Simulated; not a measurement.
**C2H3FGe (SMILES C#[C][GeH2][F]): PBE/cc-pVDZ**

What is the vertical singlet–triplet gap of C2H3FGe at PBE/cc-pVDZ? 

The results are computed with an electronic-structure code.

63 further runs of the same task are left out: 63 set aside as unsound or not needed. Runs told in other sessions of the task aren't counted.

**1. Starting point**

C2H3FGe has 7 atoms, charge 0, and is taken as a singlet. SMILES: `C#[C][GeH2][F]`. The shape is that of a PBE0-D4/def2-TZVP optimisation.

Bond lengths: C1–C2 1.205 Å, C2–Ge3 1.891 Å, Ge3–F4 1.737 Å, C1–H5 1.066 Å, Ge3–H6 1.530 Å, Ge3–H7 1.530 Å. Angles: C1–C2–Ge3 178.5°, C2–Ge3–F4 106.8°, C2–C1–H5 179.5°, C2–Ge3–H6 111.0°, C2–Ge3–H7 111.0°, F4–Ge3–H6 106.5°, F4–Ge3–H7 106.5°, H6–Ge3–H7 114.4°.

**2. A single-point energy at PBE/cc-pVDZ**

File input.yaml:

```yaml
crystal:
  periodic: [false, false, false]
  atoms:
    - {symbol: C, position_ang: [1.589600, -1.011400, 0.749400]}
    - {symbol: C, position_ang: [0.653200, -0.399300, 0.302800]}
    - {symbol: Ge, position_ang: [-0.795200, 0.603200, -0.384600]}
    - {symbol: F, position_ang: [-1.928600, -0.538300, -1.040400]}
    - {symbol: H, position_ang: [2.414700, -1.560800, 1.142300]}
    - {symbol: H, position_ang: [-1.525800, 1.349500, 0.733200]}
    - {symbol: H, position_ang: [-0.346600, 1.489200, -1.548300]}
basis:
  gaussian: {orbitals: cc-pVDZ}
hamiltonian: {xc: {name: PBE}}
accuracy: high
output: {orbitals: {seedname: orbitals}}
```

Command:

```bash
$ dft run input.yaml --threads 1 --pin off --max-ram 2610MiB --events-out events.jsonl --progress --plain --runs-dir runs
```

Output:

```text
Warning: RAYON_NUM_THREADS=1 ignored (pool sized by the plan → 1); use --threads N
Functional definition: PBE
  name "PBE"
  parameter kappa = 0.804
  parameter beta = 0.06672455060314922
  exchange = pbe_x(kappa = kappa, mu = beta*pi^2/3)
  correlation = pbe_c(beta = beta)
1814 factors; integrals over basis functions are off by at most 4.7e-9 eV
mean field evaluation 1: about -61335.4098 eV, gradient 5.1e1 eV
mean field evaluation 2: about -61322.3808 eV, gradient 9.3e1 eV
mean field evaluation 4: about -61341.4205 eV, gradient 1.3e1 eV
mean field evaluation 8: about -61341.8346 eV, gradient 9.9e-2 eV
mean field evaluation 16: about -61341.8347 eV, gradient 5.6e-6 eV
mean field -61341.83466525 eV, -2254.2708449592 hartree, gradient 9.3e-9 eV, S^2 0.000000; 0 other end points of the search recorded, 0 dependent functions left out
reference -61341.83466851 eV, -2254.2708450789 hartree; 28, 28 occupied and 56, 56 virtual orbitals, 1814 factors
Total energy: -61341.83466851 eV, -2254.2708450789 hartree
```

Wall time 2.6 s (1 thread of AMD EPYC 9R45 (Zen 5), shared host); peak memory 0.21 GiB.

**3. The triplet at the same level**

File molecule.yaml:

```yaml
crystal:
  periodic: [false, false, false]
  atoms:
    - symbol: C
      position_ang: [1.589600, -1.011400, 0.749400]
    - symbol: C
      position_ang: [0.653200, -0.399300, 0.302800]
    - symbol: Ge
      position_ang: [-0.795200, 0.603200, -0.384600]
    - symbol: F
      position_ang: [-1.928600, -0.538300, -1.040400]
    - symbol: H
      position_ang: [2.414700, -1.560800, 1.142300]
    - symbol: H
      position_ang: [-1.525800, 1.349500, 0.733200]
    - symbol: H
      position_ang: [-0.346600, 1.489200, -1.548300]
basis:
  gaussian:
    orbitals: cc-pVDZ
magnetization:
  spin_polarized: true
  initial_magnetization: 2
hamiltonian:
  xc: pbe
accuracy: high
output:
  orbitals: {seedname: orbitals}
```

Command:

```bash
$ dft run molecule.yaml --threads 1 --pin off --max-ram 2610MiB --events-out events.jsonl --progress --plain --runs-dir runs
```

Output (excerpt; [...] marks lines left out):

```text
Warning: RAYON_NUM_THREADS=1 ignored (pool sized by the plan → 1); use --threads N
Functional definition: PBE
  name "PBE"
[...]
1814 factors; integrals over basis functions are off by at most 4.7e-9 eV
[...]
mean field -61336.64674121 eV, -2254.0801922672 hartree, gradient 1.0e-8 eV, S^2 2.004884; 8 other end points of the search recorded, 0 dependent functions left out
reference -61336.64674464 eV, -2254.0801923930 hartree; 29, 27 occupied and 55, 57 virtual orbitals, 1814 factors
Total energy: -61336.64674464 eV, -2254.0801923930 hartree
```

It took 13 s on 1 thread of AMD EPYC 9R45 (Zen 5), shared host; peak memory 0.28 GiB.

**4. What came out**

Level: PBE/cc-pVDZ.

| quantity | value |
| --- | --- |
| singlet: total energy | -2254.27085 Eh |
| singlet: HOMO energy | -7.13 eV |
| singlet: LUMO energy | -1.49 eV |
| singlet: HOMO–LUMO gap | 5.64 eV |
| triplet: total energy | -2254.08019 Eh |
| triplet: HOMO energy (highest over α and β) | -2.61 eV |
| triplet: ⟨S²⟩ | 2.005 |
| vertical energy of the triplet above the singlet | 5.188 eV |

At this shape the triplet lies 5.19 eV (120 kcal/mol) above the singlet.
